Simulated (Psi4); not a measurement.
# InI3 (indium triiodide) at MP3/def2-SVP (core potential)

Aim: the energy of InI3 (indium triiodide). 

Program for the calculation: Psi4 1.11.

## 1. The molecule

InI3: 4 atoms, total charge 0, spin state singlet. SMILES: `[I][In]([I])[I]`. One bond was lengthened or shortened from a relaxed shape.

Bond lengths: I1–In2 2.637 Å, In2–I3 3.033 Å, In2–I4 2.637 Å. Angles: I1–In2–I3 120.0°, I1–In2–I4 120.0°, I3–In2–I4 120.0°.

## 2. The energy at MP3/def2-SVP (core potential)

Input file job.in:

```
memory 2200 MB

molecule m {
  0 1
  I     -0.81997106     1.35564417     5.15898256
  In    -0.35305753     0.60829528     0.25340471
  I      2.35376727    -4.05527667    -1.69001987
  I     -2.23996796     3.91629866    -2.96185090
  units bohr
  symmetry c1
  no_reorient
  no_com
}

set {
  basis           def2-SVP
  reference       rhf
  puream          true
  e_convergence   1e-09
  d_convergence   1e-08
  scf_type        pk
  num_frozen_docc 16
  mp_type         conv
}

e_tot = energy('mp3')
```

Command:

```sh
$ psi4 -i job.in -o job.out -n 1
```

job.out:

```text
[...]
    !!!  WARNING: ECP capability is in beta. Please check occupations closely.  !!!
[...]
  Running in c1 symmetry.
[...]
  Nuclear repulsion =  509.251284555751113
[...]
  Multiplicity = 1
[...]
  Nalpha       = 48
  Nbeta        = 48
[...]
    Number of basis functions: 104
[...]
   @RHF iter   1: -1079.09549705521840   -1.10252e+01   5.98275e-03 ADIIS/DIIS
[...]
   @RHF iter  12: -1079.33297226369859   -1.20508e-11   5.66857e-09 DIIS
[...]
    Orbital Energies [Eh]
    ---------------------
    Doubly Occupied:
       1A     -7.756685     2A     -7.756681     3A     -7.724896
       4A     -5.610936     5A     -5.610931     6A     -5.602392
       7A     -5.602387     8A     -5.601547     9A     -5.601543
      10A     -5.578901    11A     -5.570320    12A     -5.569870
      13A     -5.482972    14A     -3.741939    15A     -3.737911
      16A     -3.736736    17A     -2.305740    18A     -2.305724
      19A     -2.302417    20A     -2.302399    21A     -2.301537
      22A     -2.301521    23A     -2.292877    24A     -2.292869
      25A     -2.292858    26A     -2.292850    27A     -2.273082
      28A     -2.270059    29A     -2.269587    30A     -2.260694
      31A     -2.260688    32A     -1.129188    33A     -1.125937
      34A     -1.124490    35A     -1.123154    36A     -1.121416
[...]
  @RHF Final Energy: -1079.33297226369859
   => Energetics <=
    Nuclear Repulsion Energy =            509.2512845557511127
    One-Electron Energy =               -2903.9175422196894942
    Two-Electron Energy =                1315.3332854002396743
    Total Energy =                      -1079.3329722636985935
[...]
 Multipole Moments:
 ------------------------------------------------------------------------------------
     Multipole            Electronic (a.u.)      Nuclear  (a.u.)        Total (a.u.)
 ------------------------------------------------------------------------------------
 L = 1.  Multiply by 2.5417464519 to convert [e a0] to [Debye]
 Dipole X            :         24.6868616          -25.0685019           -0.3816403
 Dipole Y            :        -42.5333207           43.1908549            0.6575342
 Dipole Z            :        -17.7253886           17.9992937            0.2739051
 Magnitude           :                                                    0.8080993
[...]
	SCS-MP2 Total Energy (a.u.)        : -1079.72744955716439
	SOS-MP2 Total Energy (a.u.)        : -1079.71204834499849
[...]
	SOS-PI-MP2 Total Energy (a.u.)     : -1079.74120804356016
[...]
	MP2 Total Energy (a.u.)            : -1079.75825198149550
[...]
	SCS-MP3 Total Energy (a.u.)        : -1079.73264999386197
[...]
	MP3 Total Energy (a.u.)            : -1079.77905372828559
[...]
```

It took 55 s on 1 thread of AMD EPYC 7R43 (Zen 3), shared host; peak memory 0.75 GiB.

## 3. What came out

Level: MP3/def2-SVP (core potential), 16 core orbitals frozen.

```
                                    quantity           value
                                total energy  -1079.77905 Eh
         HOMO energy (Hartree–Fock orbitals)        -9.93 eV
         LUMO energy (Hartree–Fock orbitals)        -0.80 eV
       HOMO–LUMO gap (Hartree–Fock orbitals)         9.12 eV
correlation energy (16 core orbitals frozen)      -446.1 mEh
```
